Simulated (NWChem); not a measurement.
```json
[
 {"": "A", "SMILES": "FC=C(F)F", "formula": "C2HF3", "geometry optimised at": "PBE0/def2-SVP"},
 {"": "B", "SMILES": "[Mo](=[S])(=[O])([Cl])[F]", "formula": "MoSOClF", "geometry optimised at": "PBE0/def2-SVP"},
 {"": "C", "SMILES": "o1cccc1N", "formula": "C4H5NO", "geometry optimised at": "PBE0/def2-SVP"},
 {"": "D", "SMILES": "C1C=CC=CC1", "formula": "C6H8", "geometry optimised at": "PBE0/def2-SVP"}
]
```

Task: Rank by dipole moment, lowest first, as NWChem gives it at B3LYP/def2-SVP; def2 core potentials past Kr. Flexible species stand in one conformer each, which need not be the lowest.

Result: D (0.43 D), B (0.80 D), A (1.15 D), C (1.76 D)
